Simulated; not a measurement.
# Ta2W3: one candidate of a structure search

Aim: relax a trial structure of Ta2W3 and see where it ends.

Method: DFT PBE, scalar-relativistic, plane waves, PAW.

### 1 The starting structure

It takes space group R-3m (No. 166, trigonal). Conventional cell: a = 2.892 Å, b = 2.892 Å, c = 35.418 Å, α = 90.00°, β = 90.00°, γ = 120.00°. Ta (site symmetry 3m) has 6 W at 2.89 Å and 6 Ta at 2.89 Å as nearest neighbours. W (site symmetry -3m) has 6 Ta at 2.89 Å and 6 W at 2.89 Å as nearest neighbours. W (site symmetry 3m) is surrounded by 3 Ta at 2.89 Å and 9 W at 2.89 Å.

As a file:

```cif
data_structure
_symmetry_space_group_name_H-M 'R-3m:H'
_symmetry_Int_Tables_number 166
_cell_length_a 2.8918
_cell_length_b 2.8918
_cell_length_c 35.4177
_cell_angle_alpha 90.000
_cell_angle_beta 90.000
_cell_angle_gamma 120.000
_cell_volume 256.51
loop_
_atom_site_label
_atom_site_type_symbol
_atom_site_symmetry_multiplicity
_atom_site_Wyckoff_symbol
_atom_site_fract_x
_atom_site_fract_y
_atom_site_fract_z
_atom_site_occupancy
Ta1 Ta 6 c 0.00000 0.00000 0.10000 1
W1 W 3 b 0.33333 0.66667 0.16667 1
W2 W 6 c 0.00000 0.00000 0.30000 1
```


### 2 A first look at the guess

Input file input.yaml:

```yaml
crystal:
  lattice:
    - [1.44592022, 0.83480243, 11.80588913]
    - [-1.44592022, 0.83480243, 11.80588913]
    - [0.0, -1.66960485, 11.80588913]
  atoms:
    - { symbol: Ta, position: [0.1, 0.1, 0.1] }
    - { symbol: Ta, position: [0.9, 0.9, 0.9] }
    - { symbol: W, position: [0.5, 0.5, 0.5] }
    - { symbol: W, position: [0.3, 0.3, 0.3] }
    - { symbol: W, position: [0.7, 0.7, 0.7] }
basis:
  ecutwfc: 420
kpoints:
  mp_grid: { grid: [6, 6, 6] }
hamiltonian:
  xc: pbe
scf:
  occupations: { method: gaussian, width: 0.1 }
  lower_state_search: "off"
output:
  forces: true
  stress: true
  eigenvalues: true
```

On the command line:

```
$ dft run input.yaml --threads 1 --pin off --max-ram 2560MiB --backend cpu --events-out ev --progress --plain --runs-dir out
```

Output (excerpt; [...] marks lines left out):

```text
[...]
SCF converged after 6 iterations
Free energy (F): -51016.847706 eV
[...]
E sigma→0 (E₀):  -51016.837874 eV
Entropy (-TS):   -0.019665 eV (-3.933 meV/atom)
Fermi energy:    20.314586 eV
[...]
--- Forces (eV/Å), atoms counted from 1 ---
  atom   1  Ta     0.00000000    -0.00000000    -0.04682946
  atom   2  Ta     0.00000000     0.00000000     0.04682946
  atom   3  W      0.00000000     0.00000000    -0.00000000
  atom   4  W      0.00000000     0.00000000     0.83537462
  atom   5  W      0.00000000    -0.00000000    -0.83537462
[...]
--- Stress (GPa, compression-positive) ---
        3.305202       0.000000       0.000000
        0.000000       3.305202      -0.000000
        0.000000      -0.000000       1.476798
  P = ⅓ Tr σ = 2.6957 GPa (26.957 kbar)
--- Band table (eV; the first three rows and the last of 32) ---
[...]
```

Run time: 6.4 s. Hardware: 1 thread of Intel Xeon at 2.70GHz, shared host; peak memory 0.41 GiB.

From the probe: pressure 2.7 GPa, largest force 0.84 eV/Å, gap on this mesh none (metal). A guess like this is first relaxed loosely on the coarse mesh.

### 3 Coarse relaxation

Edit input.yaml of step 2 so:

```diff
@@ -24 +24,6 @@
   eigenvalues: true
+relax:
+  adjacent_minimum: "off"
+  f_tol: 0.04
+  max_steps: 70
+  cell: { stress_tol: 0.4 }
```

On the command line:

```
$ dft run input.yaml --threads 1 --pin off --max-ram 2560MiB --backend cpu --events-out ev --progress --plain --runs-dir out
```

Output:

```text
Warning: RAYON_NUM_THREADS=1 ignored (pool sized by the plan → 1); use --threads N
basis.fft_grid_basis auto: the FFT boxes are laid along the combinations [[1, 0, -1], [0, 1, -1], [0, 0, 1]] of the cell's own vectors, 2.892, 2.892 and 11.923 Å long. The dense box has 20×20×80 points. Along the cell's own vectors, as sized, it would have 80×80×80, 16.00 times as many. Of the 12 symmetry operations that the crystal satisfies within crystal.symmetry.tolerance (time reversal apart; of a slab, those that keep its plane) the dense box along the cell's own vectors carries 12, and the one as laid loses 8 of those. basis.fft_grid_basis: typed keeps the cell's own vectors: state it where this run's energies or levels are differenced outside the engine with another run's, or held beside a run that keeps those vectors.
Engine: dft, x86_64-unknown-linux-gnu
Pseudopotentials: kind: paw
Pseudopotential: Ta, paw, valence charge 13, recommended cutoff 420 eV (normal), Ta.paw
Pseudopotential: W, paw, valence charge 14, recommended cutoff 420 eV (normal), W.paw
Functional definition: PBE
  parameter kappa = 0.804
  parameter beta = 0.06672455060314922
  exchange = pbe_x(kappa = kappa, mu = beta*pi^2/3)
  correlation = pbe_c(beta = beta)
Crystal: 5 atoms, lattice volume = 85.502 Å³
Basis set: ecut = 420 eV, 1653 PW (Γ), FFT grids on a1−a3, a2−a3, a3, exchange–correlation on 40×40×160 points (8 copies of the dense FFT grid, shifted against one another)
Bands: 41, of which v1, the nominal top of the filled ones, is band 34 counted from 1 (33 counted from 0)
Symmetry: 12 space group operations
Space group: R-3m (ITA 166), of the structure as read, at distance tolerance 4.4e-5 Å
k-points: 32 of 216
Non-local potential: Ta, projectors of the file, l = 0: 3, l = 1: 2, l = 2: 2, l = 3: 1
Non-local potential: W, projectors of the file, l = 0: 3, l = 1: 2, l = 2: 2, l = 3: 1
PAW form: soft (Blöchl's): semilocal exchange-correlation on the pseudo side does not see the compensation charge
PAW one-centre angular grid: Ta, 590 points (default); XC on 64 Gauss nodes
PAW one-centre angular grid: W, 590 points (default); XC on 64 Gauss nodes
Initial density: superposition of atomic densities (neutral atoms: chi_scale 0, normalization atom), corrected by the library's trained network
Initial wavefunctions: pseudopotential atomic-orbital guess
Functional: x = pbe(κ = 0.804, μ = 0.2195149727645171), c = pbe(β = 0.06672455060314922)
SCF iter   1: F=—  HF=-51016.873722 eV  |F-HF|=—  |Δ(HF+E_count)|=         —  Δρ=8.48e-3  dr2=6.47e-1  ethr=1.77e-3  ⟨swp⟩=4.2  Hψ=4916  notcnv=0
preconditioner: auto → Kerker (q_TF=auto, 2.626 Å⁻¹)  [metal: Δε(μ)=0.010 eV  Ē_g=4.267 eV  σ=0.100 eV  W_gap=0.06  n_scr=26 (ndim 8)  ℏωp=21.2 eV  f_vac=0.000  D(μ)=4.01/eV (n_scr^D=46)]
SCF iter   2: F=—  HF=-51016.855690 eV  |F-HF|=—  |Δ(HF+E_count)|=   1.80e-2  Δρ=4.56e-3  dr2=2.02e-1  ethr=9.51e-4  ⟨swp⟩=1.0  Hψ=1568  notcnv=0
SCF iter   3: F=—  HF=-51016.847869 eV  |F-HF|=—  |Δ(HF+E_count)|=   7.82e-3  Δρ=5.72e-4  dr2=1.11e-3  ethr=2.97e-4  ⟨swp⟩=1.1  Hψ=1277  notcnv=0
SCF iter   4: F=—  HF=-51016.847730 eV  |F-HF|=—  |Δ(HF+E_count)|=   1.40e-4  Δρ=1.07e-4  dr2=3.52e-5  ethr=1.64e-6  ⟨swp⟩=2.1  Hψ=1625  notcnv=0
SCF iter   5: F=—  HF=-51016.847706 eV  |F-HF|=—  |Δ(HF+E_count)|=   2.35e-5  Δρ=3.05e-5  dr2=1.80e-6  ethr=5.18e-8  ⟨swp⟩=2.0  Hψ=1627  notcnv=0
SCF iter   6: F=-51016.847706 eV  HF=-51016.847706 eV  |F-HF|=2.67e-8  |Δ(HF+E_count)|=   1.76e-7  Δρ=5.79e-6  dr2=4.49e-8  ethr=1.47e-10  ⟨swp⟩=9.1  Hψ=5736  notcnv=0
SCF 1 converged in 6 iterations: F = -51016.847706 eV  dr2 = 4.49e-8
relax step   1: F+E_penalty+E_count = -51016.84770599 eV  Δ(F+E_penalty+E_count) = +0.000e0 eV  max|allowed force component| = 8.354e-1 eV/Å  Δτ_max = 0.0000 Å  P = +2.696 GPa  Ω = 85.502 Å³  (6 SCF iters, dr2 threshold 1.00e-7 eV, accepted)
Crystal: 5 atoms, lattice volume = 89.784 Å³
Basis set: ecut = 420 eV, 1731 PW (Γ), FFT grids on a1−a3, a2−a3, a3, exchange–correlation on 40×40×160 points (8 copies of the dense FFT grid, shifted against one another)
Initial density: handed on by an earlier stage of this run
Initial wavefunctions: those handed on with the density
SCF iter   1: F=—  HF=-51017.689099 eV  |F-HF|=—  |Δ(HF+E_count)|=         —  Δρ=4.62e-2  dr2=3.44e1  ethr=3.10e-3  ⟨swp⟩=10.0  Hψ=6261  notcnv=0
preconditioner: auto → Kerker (q_TF=auto, 2.605 Å⁻¹)  [metal: Δε(μ)=0.006 eV  Ē_g=4.269 eV  σ=0.100 eV  W_gap=0.03  n_scr=26 (ndim 8)  ℏωp=20.7 eV  f_vac=0.000  D(μ)=4.05/eV (n_scr^D=46)]
SCF iter   2: F=—  HF=-51017.005356 eV  |F-HF|=—  |Δ(HF+E_count)|=   6.84e-1  Δρ=2.42e-2  dr2=9.49e0  ethr=3.10e-3  ⟨swp⟩=1.8  Hψ=1598  notcnv=0  defer=11
SCF iter   3: F=—  HF=-51016.747350 eV  |F-HF|=—  |Δ(HF+E_count)|=   2.58e-1  Δρ=3.19e-3  dr2=2.55e-2  ethr=3.10e-3  ⟨swp⟩=2.7  Hψ=1555  notcnv=0  defer=11
SCF iter   4: F=—  HF=-51016.746073 eV  |F-HF|=—  |Δ(HF+E_count)|=   1.28e-3  Δρ=7.64e-4  dr2=9.87e-4  ethr=3.75e-5  ⟨swp⟩=2.3  Hψ=1752  notcnv=0  defer=36
SCF iter   5: F=—  HF=-51016.746000 eV  |F-HF|=—  |Δ(HF+E_count)|=   7.26e-5  Δρ=1.89e-4  dr2=3.04e-5  ethr=1.45e-6  ⟨swp⟩=2.0  Hψ=1648  notcnv=0  defer=36
SCF iter   6: F=—  HF=-51016.745993 eV  |F-HF|=—  |Δ(HF+E_count)|=   7.48e-6  Δρ=3.68e-5  dr2=1.44e-6  ethr=4.46e-8  ⟨swp⟩=2.0  Hψ=1692  notcnv=0  defer=36
SCF iter   7: F=-51016.745992 eV  HF=-51016.745992 eV  |F-HF|=7.66e-8  |Δ(HF+E_count)|=   1.95e-7  Δρ=7.85e-6  dr2=1.11e-7  ethr=7.35e-10  ⟨swp⟩=12.6  Hψ=5498  notcnv=0
SCF 2 converged in 7 iterations: F = -51016.745992 eV  dr2 = 1.11e-7
relax step   2: F+E_penalty+E_count = -51016.74599237 eV  Δ(F+E_penalty+E_count) = +1.017e-1 eV  max|allowed force component| = 1.396e0 eV/Å  Δτ_max = 0.1948 Å  P = -5.518 GPa  Ω = 89.784 Å³  energy of the carried Pulay correction = -1.633e-3 eV  (7 SCF iters, dr2 threshold 5.00e-7 eV, rejected (line search))
Crystal: 5 atoms, lattice volume = 87.783 Å³
Basis set: ecut = 420 eV, 1677 PW (Γ), FFT grids on a1−a3, a2−a3, a3, exchange–correlation on 40×40×160 points (8 copies of the dense FFT grid, shifted against one another)
SCF iter   1: F=—  HF=-51017.173220 eV  |F-HF|=—  |Δ(HF+E_count)|=         —  Δρ=2.49e-2  dr2=8.42e0  ethr=3.10e-3  ⟨swp⟩=9.9  Hψ=5635  notcnv=0
preconditioner: auto → Kerker (q_TF=auto, 2.615 Å⁻¹)  [metal: Δε(μ)=0.042 eV  Ē_g=4.201 eV  σ=0.100 eV  W_gap=0.23  n_scr=26 (ndim 8)  ℏωp=21.0 eV  f_vac=0.000  D(μ)=5.34/eV (n_scr^D=60)]
SCF iter   2: F=—  HF=-51017.045757 eV  |F-HF|=—  |Δ(HF+E_count)|=   1.27e-1  Δρ=1.29e-2  dr2=2.21e0  ethr=3.10e-3  ⟨swp⟩=1.0  Hψ=1568  notcnv=0
SCF iter   3: F=—  HF=-51016.998854 eV  |F-HF|=—  |Δ(HF+E_count)|=   4.69e-2  Δρ=1.97e-3  dr2=1.46e-2  ethr=3.10e-3  ⟨swp⟩=1.5  Hψ=1296  notcnv=0
SCF iter   4: F=—  HF=-51016.998306 eV  |F-HF|=—  |Δ(HF+E_count)|=   5.48e-4  Δρ=4.20e-4  dr2=1.53e-4  ethr=2.15e-5  ⟨swp⟩=1.8  Hψ=1400  notcnv=0  defer=1
SCF iter   5: F=—  HF=-51016.998304 eV  |F-HF|=—  |Δ(HF+E_count)|=   2.54e-6  Δρ=1.19e-4  dr2=2.00e-5  ethr=2.25e-7  ⟨swp⟩=2.1  Hψ=1708  notcnv=0  defer=1
SCF iter   6: F=—  HF=-51016.998283 eV  |F-HF|=—  |Δ(HF+E_count)|=   2.12e-5  Δρ=2.34e-5  dr2=7.43e-7  ethr=2.95e-8  ⟨swp⟩=1.2  Hψ=1294  notcnv=0  defer=1
SCF iter   7: F=—  HF=-51016.998285 eV  |F-HF|=—  |Δ(HF+E_count)|=   2.55e-6  Δρ=3.86e-6  dr2=3.33e-8  ethr=1.09e-9  ⟨swp⟩=2.1  Hψ=1633  notcnv=0  defer=25
SCF iter   8: F=-51016.998285 eV  HF=-51016.998285 eV  |F-HF|=1.59e-9  |Δ(HF+E_count)|=   1.96e-9  Δρ=8.93e-7  dr2=1.97e-9  ethr=4.71e-12  ⟨swp⟩=10.2  Hψ=5417  notcnv=0
the search or the solves at the SCF's close seem to have found levels that the self-consistency loop had missed (the run counts 1). By its estimate they hold under 1e-12 electrons; where the run keeps them, the occupations were computed again with them
SCF 3 converged in 8 iterations: F = -51016.998285 eV  dr2 = 1.97e-9
relax step   3: F+E_penalty+E_count = -51016.99828528 eV  Δ(F+E_penalty+E_count) = -1.506e-1 eV  max|allowed force component| = 3.406e-1 eV/Å  Δτ_max = 0.0948 Å  P = -3.234 GPa  Ω = 87.783 Å³  energy of the carried Pulay correction = -8.801e-4 eV  (8 SCF iters, accepted)
[... 11 lines left out ...]
relax step   4: F+E_penalty+E_count = -51017.12457981 eV  Δ(F+E_penalty+E_count) = -1.263e-1 eV  max|allowed force component| = 8.336e-1 eV/Å  Δτ_max = 0.0434 Å  P = -1.725 GPa  Ω = 87.527 Å³  energy of the carried Pulay correction = -7.822e-4 eV  (6 SCF iters, dr2 threshold 5.00e-7 eV, accepted)
[... 11 lines left out ...]
relax step   5: F+E_penalty+E_count = -51017.23536007 eV  Δ(F+E_penalty+E_count) = -1.108e-1 eV  max|allowed force component| = 5.552e-1 eV/Å  Δτ_max = 0.0525 Å  P = +3.446 GPa  Ω = 85.450 Å³  energy of the carried Pulay correction = +2.042e-5 eV  (6 SCF iters, dr2 threshold 5.00e-7 eV, accepted)
[... 11 lines left out ...]
relax step   6: F+E_penalty+E_count = -51017.11535217 eV  Δ(F+E_penalty+E_count) = +1.200e-1 eV  max|allowed force component| = 1.182e0 eV/Å  Δτ_max = 0.0902 Å  P = +0.269 GPa  Ω = 87.100 Å³  energy of the carried Pulay correction = -6.188e-4 eV  (7 SCF iters, dr2 threshold 5.00e-7 eV, rejected (line search))
[... 12 lines left out ...]
relax step   7: F+E_penalty+E_count = -51017.30056814 eV  Δ(F+E_penalty+E_count) = -6.521e-2 eV  max|allowed force component| = 3.856e-1 eV/Å  Δτ_max = 0.0442 Å  P = -1.519 GPa  Ω = 87.206 Å³  energy of the carried Pulay correction = -6.595e-4 eV  (7 SCF iters, accepted)
[... 11 lines left out ...]
relax step   8: F+E_penalty+E_count = -51017.31865916 eV  Δ(F+E_penalty+E_count) = -1.809e-2 eV  max|allowed force component| = 9.921e-2 eV/Å  Δτ_max = 0.0260 Å  P = +0.982 GPa  Ω = 86.379 Å³  energy of the carried Pulay correction = -3.409e-4 eV  (6 SCF iters, dr2 threshold 5.00e-7 eV, accepted)
[... 12 lines left out ...]
relax step   9: F+E_penalty+E_count = -51017.32038530 eV  Δ(F+E_penalty+E_count) = -1.726e-3 eV  max|allowed force component| = 9.573e-3 eV/Å  Δτ_max = 0.0063 Å  P = -0.172 GPa  Ω = 86.826 Å³  energy of the carried Pulay correction = -5.135e-4 eV  (6 SCF iters, dr2 threshold 5.00e-7 eV, accepted)
Basis set: ecut = 420 eV, 1699 PW (Γ), FFT grids on a1−a3, a2−a3, a3, exchange–correlation on 48×48×150 points (8 copies of the dense FFT grid, shifted against one another)
Initial wavefunctions: pseudopotential atomic-orbital guess (no wavefunctions were taken with the density)
iter 1 solved again at ethr=1.85e-8 eV; its pass at ethr=3.10e-3 eV (dr2=1.26e-5 eV) is discarded
SCF iter   1: F=—  HF=-51017.322348 eV  |F-HF|=—  |Δ(HF+E_count)|=         —  Δρ=4.19e-4  dr2=7.23e-6  ethr=1.85e-8  ⟨swp⟩=3.7  Hψ=8853  notcnv=0
preconditioner: auto → Kerker (q_TF=auto, 2.619 Å⁻¹)  [metal: Δε(μ)=0.034 eV  Ē_g=4.428 eV  σ=0.100 eV  W_gap=0.19  n_scr=32 (ndim 8)  ℏωp=21.1 eV  f_vac=0.000  D(μ)=3.59/eV (n_scr^D=32)]
SCF iter   2: F=—  HF=-51017.322470 eV  |F-HF|=—  |Δ(HF+E_count)|=   1.23e-4  Δρ=2.15e-4  dr2=1.96e-6  ethr=1.06e-8  ⟨swp⟩=1.0  Hψ=1312  notcnv=0
SCF iter   3: F=—  HF=-51017.322526 eV  |F-HF|=—  |Δ(HF+E_count)|=   5.52e-5  Δρ=5.07e-6  dr2=6.45e-9  ethr=2.88e-9  ⟨swp⟩=3.0  Hψ=2476  notcnv=0
iter 4 did not close the SCF: its close was put off for the readings that it lacked (scf_convergence_deferred on its scf_iter line)
SCF iter   4: F=-51017.322526 eV  HF=-51017.322526 eV  |F-HF|=1.24e-10  |Δ(HF+E_count)|=   4.59e-9  Δρ=5.66e-7  dr2=1.28e-10  ethr=9.49e-12  ⟨swp⟩=2.0  Hψ=1728  notcnv=0
iter 5 did not close the SCF: its close was put off for the readings that it lacked (scf_convergence_deferred on its scf_iter line)
SCF iter   5: F=-51017.322526 eV  HF=-51017.322526 eV  |F-HF|=1.46e-11  |Δ(HF+E_count)|=  1.38e-10  Δρ=1.14e-7  dr2=9.48e-12  ethr=1.00e-12  ⟨swp⟩=1.0  Hψ=1312  notcnv=0
SCF iter   6: F=-51017.322526 eV  HF=-51017.322526 eV  |F-HF|=0.00e0  |Δ(HF+E_count)|=    0.00e0  Δρ=1.78e-8  dr2=3.62e-13  ethr=1.00e-12  ⟨swp⟩=1.7  Hψ=2819  notcnv=0
SCF 10 converged in 6 iterations: F = -51017.322526 eV  dr2 = 3.62e-13
relax step  10: F+E_penalty+E_count = -51017.32252566 eV  Δ(F+E_penalty+E_count) = -2.140e-3 eV  max|allowed force component| = 9.556e-3 eV/Å  Δτ_max = 0.0000 Å  P = -0.168 GPa  Ω = 86.826 Å³  stress off target by 3.86e-1 GPa  SCF on the basis re-selected at this cell (its energy is not comparable with the rows above)  (6 SCF iters)
basis re-selected at this cell: Δ(F+E_penalty+E_count) = -2.140e-3 eV, ΔP = +0.004 GPa vs the last step (what re-selecting the basis moved, of the pressure what is left beyond the Pulay correction that the steps carried, after the strain that the cell walked since its last selection, with what the two solves' SCF thresholds leave and, on support functions, any second-order correction that the steps lacked; it is no measure of the basis error at this ecutwfc). The dense FFT grid was sized anew with the basis: this SCF ran on 24×24×75 points, the steps before it on 20×20×80, so part of this shift can come from that change (see relax.cell in the input reference). This SCF's stress stands 3.86e-1 GPa from its target on what of the cell is left free (relax.cell.stress_tol is 4.00e-1 GPa) and its largest allowed force component is 9.56e-3 eV/Å (relax.f_tol is 4.00e-2 eV/Å): within both
SCF converged after 6 iterations
Free energy (F): -51017.322526 eV
Harris-Foulkes:  -51017.322526 eV  (|F-HF|=0.00e0)
Internal energy: -51017.304591 eV  (E = F + TS)
E sigma→0 (E₀):  -51017.313559 eV
Entropy (-TS):   -0.017934 eV (-3.587 meV/atom)
Fermi energy:    19.922702 eV
--- Per-component energies (eV) ---
  E_band       = -515.625338
  E_kinetic    = 2078.894395
  E_local      = -3128.743933  (includes V_loc(G=0)·N_el)
  E_nonlocal   = 33.712694
  E_hartree    = 1111.806876
  E_xc         = -1235.775923
  E_vxc        = -1121.960781  (∫ρ·V_xc dr)
  E_paw        = -42481.062635  (= ΣΔE_a)
  E_vpaw       = -601.141591  (= ΣTr[D̂ρ^β])
  E_aug_tail   = 0.000115  (compensation charges beyond the density's cutoff)
  E_ewald      = -7396.136179
  E_smearing   = -0.017934  (= −TS)
  E_closure    = 0.000000  (closes the sum)
  Σ components = -51017.322526   (vs F -51017.322526, Δ=0.00e0)
--- Forces (eV/Å), atoms counted from 1 ---
  atom   1  Ta     0.00000000     0.00000000     0.00955615
  atom   2  Ta     0.00000000    -0.00000000    -0.00955615
  atom   3  W     -0.00000000     0.00000000     0.00000000
  atom   4  W      0.00000000    -0.00000000    -0.00280394
  atom   5  W      0.00000000     0.00000000     0.00280394
  max |Σ_I F_I| component: 2.17e-18 eV/Å
--- Stress (GPa, compression-positive) ---
       -0.059515       0.000000       0.000000
        0.000000      -0.059515      -0.000000
        0.000000      -0.000000      -0.385601
  P = ⅓ Tr σ = -0.1682 GPa (-1.682 kbar)
--- Band table (eV; the first three rows and the last of 32) ---
  k-point 0: bands = ["-53.6414", "-53.5284", "-53.4899", "-47.4702", "-47.4693", "-18.2816", "-17.7960", "-17.7356", "-17.7356", "-17.5520", "-17.5520", "-17.5332", "-17.5332", "-17.4660", "-14.0368", "-13.9414", "-13.7051", "-13.7051", "-13.7007", "-13.7007", "11.3194", "13.0622", "13.3101", "14.8537", "15.0475", "18.5833", "18.5833", "18.8237", "18.8237", "19.2647", "19.2647", "19.7041", "19.7041", "19.7162", "19.7257", "20.4145", "20.4145", "20.9918", "21.2152", "21.5824", "21.6797"]
  k-point 1: bands = ["-53.6272", "-53.5276", "-53.4824", "-47.4589", "-47.4581", "-18.2504", "-17.9094", "-17.7804", "-17.7679", "-17.6787", "-17.6287", "-17.5814", "-17.5463", "-17.4395", "-14.0046", "-13.9452", "-13.8675", "-13.8571", "-13.7438", "-13.7386", "12.2281", "13.6983", "14.0882", "15.5532", "15.8348", "17.8264", "17.9425", "18.3133", "18.6053", "18.6422", "18.8827", "19.4899", "19.7413", "19.7794", "19.9104", "20.0306", "20.2984", "20.9157", "21.0803", "21.4870", "21.6258"]
  k-point 2: bands = ["-53.5950", "-53.5298", "-53.4673", "-47.4361", "-47.4358", "-18.2482", "-18.1745", "-17.9228", "-17.8637", "-17.7294", "-17.7239", "-17.6399", "-17.5774", "-17.4760", "-14.1907", "-14.1592", "-13.9548", "-13.9290", "-13.8208", "-13.8126", "14.3217", "14.6475", "15.0617", "15.6477", "16.5505", "17.0130", "17.2455", "17.8223", "18.0843", "18.7010", "18.7603", "18.8150", "19.6380", "20.2282", "20.3411", "20.4662", "20.6857", "21.1729", "21.9213", "22.5937", "22.8839"]
  k-point 31: bands = ["-53.6414", "-53.5284", "-53.4899", "-47.4702", "-47.4693", "-18.2834", "-17.7897", "-17.7356", "-17.7356", "-17.5519", "-17.5519", "-17.5332", "-17.5332", "-17.4710", "-14.0272", "-13.9507", "-13.7050", "-13.7050", "-13.7008", "-13.7008", "11.7464", "11.9283", "14.4709", "14.6324", "14.9402", "18.7383", "18.7383", "18.7461", "18.7461", "19.1688", "19.2544", "19.2544", "19.5787", "19.5787", "19.9857", "20.2008", "20.2008", "20.8789", "20.9278", "22.2127", "22.4842"]
--- Relaxed structure (9 steps of the walk, 7 accepted, 1 SCFs on fresh bases) ---
  F+E_penalty+E_count = -51017.32252566 eV   max|allowed force component| = 9.556e-3 eV/Å   (the final SCF, on the basis selected at the relaxed cell)
  cell:  # Å, volume = 86.8259 Å³
    - [1.5233433525228826, 0.8795026961721146, 10.800971854794653]
    - [-1.5233433525228826, 0.8795026961721146, 10.800971854794653]
    - [-6.409254843136308e-33, -1.759005387769829, 10.80097185516714]
  atoms:
    - { symbol: Ta, position: [0.09972665324130224, 0.09972665324130224, 0.09972665324130224] }
    - { symbol: Ta, position: [0.900273346758698, 0.900273346758698, 0.9002733467586979] }
    - { symbol: W, position: [0.5, 0.5, 0.5000000000000001] }
    - { symbol: W, position: [0.3019901188246967, 0.3019901188246967, 0.3019901188246967] }
    - { symbol: W, position: [0.6980098811753035, 0.6980098811753035, 0.6980098811753035] }
```

Wall time 85 s (1 thread of Intel Xeon at 2.70GHz, shared host); peak memory 0.45 GiB.

Relaxation path:

| step | E - E(step 1) (eV/cell) | largest force component (eV/Å) | pressure (GPa) | volume (Å³) |
| --- | --- | --- | --- | --- |
| 1 | 0.0000 | 0.8354 | 2.70 | 85.50 |
| 2 | 0.1017 | 1.3957 | -5.52 | 89.78 |
| 3 | -0.1506 | 0.3406 | -3.23 | 87.78 |
| 4 | -0.2769 | 0.8336 | -1.72 | 87.53 |
| 5 | -0.3877 | 0.5552 | 3.45 | 85.45 |
| 6 | -0.2676 | 1.1820 | 0.27 | 87.10 |
| 7 | -0.4529 | 0.3856 | -1.52 | 87.21 |
| 8 | -0.4710 | 0.0992 | 0.98 | 86.38 |
| 9 | -0.4727 | 0.0096 | -0.17 | 86.83 |
| 10 | -0.4748 | 0.0096 | -0.17 | 86.83 |

Step 1 is the start. Step 10 repeats the geometry before it on a plane-wave basis chosen anew for that cell, so its energy need not be comparable with the rows above. Steps 2, 6 were tried and not accepted.

Lengths and angles in the start's conventional setting:

|  | before | after | change |
| --- | --- | --- | --- |
| a (Å) | 2.892 | 3.047 | +5.4 % |
| b (Å) | 2.892 | 3.047 | +5.4 % |
| c (Å) | 35.418 | 32.403 | -8.5 % |
| volume (Å³/atom) | 17.10 | 17.37 | +1.5 % |
| shortest distance (Å) | 2.892 | 2.687 | -7.1 % |
| space group (0.01 Å) | R-3m | R-3m | same |

The run keeps the 12 symmetry operations of the start, so it could not have lowered the symmetry.

(Part 1 of 3 ends here.)
